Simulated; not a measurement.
# H5OPSSi: rigid torsion scan, by script

The task is a rigid torsion scan, for H5OPSSi. SMILES: O[SiH](P)S.

Computed with an electronic-structure code through its Python package. The levels of theory stand in the script.

**1. The system**

Bond lengths: O1–Si2 1.593 Å, Si2–P3 2.200 Å, Si2–S4 2.171 Å, O1–H5 1.023 Å, Si2–H6 1.478 Å, P3–H7 1.412 Å, P3–H8 1.482 Å, S4–H9 1.385 Å. Angles: O1–Si2–P3 106.0°, O1–Si2–S4 109.6°, O1–Si2–H6 110.1°, P3–Si2–S4 109.4°, P3–Si2–H6 113.0°, S4–Si2–H6 108.7°, Si2–O1–H5 116.1°, Si2–P3–H7 96.8°, Si2–P3–H8 95.6°, H7–P3–H8 93.3°, Si2–S4–H9 93.6°.

The script holds or builds the structure itself.

**2. Script**

File torsion.py:

```python
"""Energy of H5OPSSi as one group turns about a bond."""

import dft as az
from ase import Atoms

atoms = Atoms(["O", "Si", "P", "S", "H", "H", "H", "H", "H"], positions=[
    [-1.5213, 0.6085, 0.4722],
    [0.0108, 0.2103, 0.2942],
    [0.0188, -1.6975, -0.8007],
    [1.0255, 1.7238, -0.8869],
    [-2.06, 0.7224, -0.3897],
    [0.6688, 0.1207, 1.6142],
    [-0.315, -2.5212, 0.296],
    [1.4726, -1.9417, -0.6529],
    [0.7884, 2.7284, 0.0364],
])

# relax first, so that the scan starts from a minimum
first = az.Crystal.molecule_from_ase(atoms).calculation()
first = first.basis(gaussian="def2-SVP")
first = first.functional("pbe0").relax(force_tolerance=0.02, max_steps=80)
atoms.positions = first.run(threads=1, pin="off").report["positions_ang"]

start = atoms.get_dihedral(2, 1, 0, 4)
energies = {}
for turn in range(0, 360, 30):
    turned = atoms.copy()
    turned.set_dihedral(2, 1, 0, 4, start + turn, indices=[0, 4])
    model = az.Crystal.molecule_from_ase(turned).calculation().basis(gaussian="def2-SVP").correlation("mp2")
    energies[round((start + turn) % 360)] = model.run(threads=1, pin="off").report["free_energy_ev"]
floor = min(energies.values())
print("dihedral P2-Si1-O0-H4 (deg)   E - E(min) (eV)")
for angle, e in sorted(energies.items()):
    print(f"{angle:8d} {(e - floor):14.3f}  " + "#" * int(30 * (e - floor) / max(max(energies.values()) - floor, 1e-9)))
```

**3. Launch**

Started as:

```console
python torsion.py
```

Output:

```text
dihedral P2-Si1-O0-H4 (deg)   E - E(min) (eV)
      29          0.144  ##############################
      59          0.144  #############################
      89          0.120  #########################
     119          0.101  #####################
     149          0.094  ###################
     179          0.103  #####################
     209          0.109  ######################
     239          0.080  ################
     269          0.028  #####
     299          0.000
     329          0.029  ######
     359          0.097  ####################
```

Wall time 53 s (1 thread of Arm Neoverse V1, shared host); peak memory 0.27 GiB.

**4. How the relaxation of run 0 went**

Relaxation path:

```csv
step,E - E(step 1) (eV),largest force component (eV/Å)
1,0.0000,3.8974
2,-0.2109,1.6748
3,-0.3037,0.6614
4,-0.3155,0.2076
5,-0.3185,0.0875
6,-0.3187,0.1095
7,-0.3204,0.0201
8,-0.3206,0.0145
```

Step 1 is the start.

Before: Bond lengths: O1–Si2 1.593 Å, Si2–P3 2.200 Å, Si2–S4 2.171 Å, O1–H5 1.023 Å, Si2–H6 1.478 Å, P3–H7 1.412 Å, P3–H8 1.482 Å, S4–H9 1.385 Å. Angles: O1–Si2–P3 106.0°, O1–Si2–S4 109.6°, O1–Si2–H6 110.1°, P3–Si2–S4 109.4°, P3–Si2–H6 113.0°, S4–Si2–H6 108.7°, Si2–O1–H5 116.1°, Si2–P3–H7 96.8°, Si2–P3–H8 95.6°, H7–P3–H8 93.3°, Si2–S4–H9 93.6°.

After: Bond lengths: O1–Si2 1.662 Å, Si2–P3 2.262 Å, Si2–S4 2.149 Å, O1–H5 0.963 Å, Si2–H6 1.487 Å, P3–H7 1.429 Å, P3–H8 1.428 Å, S4–H9 1.352 Å. Angles: O1–Si2–P3 110.7°, O1–Si2–S4 113.4°, O1–Si2–H6 104.1°, P3–Si2–S4 103.3°, P3–Si2–H6 115.2°, S4–Si2–H6 110.4°, Si2–O1–H5 116.6°, Si2–P3–H7 92.7°, Si2–P3–H8 93.3°, H7–P3–H8 94.0°, Si2–S4–H9 94.6°.

Run 0 is this relaxation; the runs after it count from 1.

**5. Run by run**

The 12 runs, in the order started:

| run | turn (°) | energy from run 1 (eV) | iterations in all | CPU time (s) |
| --- | --- | --- | --- | --- |
| 1 | 0 | 0.0000 | 11 | 1.3 |
| 2 | 30 | 0.0290 | 11 | 1.3 |
| 3 | 60 | 0.0968 | 11 | 1.3 |
| 4 | 90 | 0.1440 | 11 | 1.3 |
| 5 | 120 | 0.1436 | 11 | 1.3 |
| 6 | 150 | 0.1205 | 11 | 1.3 |
| 7 | 180 | 0.1008 | 11 | 1.3 |
| 8 | 210 | 0.0942 | 11 | 1.2 |
| 9 | 240 | 0.1031 | 11 | 1.2 |
| 10 | 270 | 0.1087 | 11 | 1.3 |
| 11 | 300 | 0.0801 | 11 | 1.3 |
| 12 | 330 | 0.0277 | 11 | 1.2 |

**6. Summary of results**

```
              quantity     value
         runs compared        12
       range of energy  0.144 eV
lowest point, turn (°)         0
```

In words: The lowest point is at 299° and the highest at 29°, 0.144 eV (13.9 kJ/mol) above it, with the rest of the molecule held. Run 0: The relaxation took 7 moves; the largest shift is 0.238 Å, of atom 9 (H). The scan is rigid and the energies are electronic, in a modest basis. With rigid groups the curve can differ much from the relaxed path, the start wasn't checked as a minimum of this torsion, and equivalent turns needn't return to the same energy. The start is relaxed with a density functional and scanned with the wavefunction method, so it isn't exactly that method's minimum.
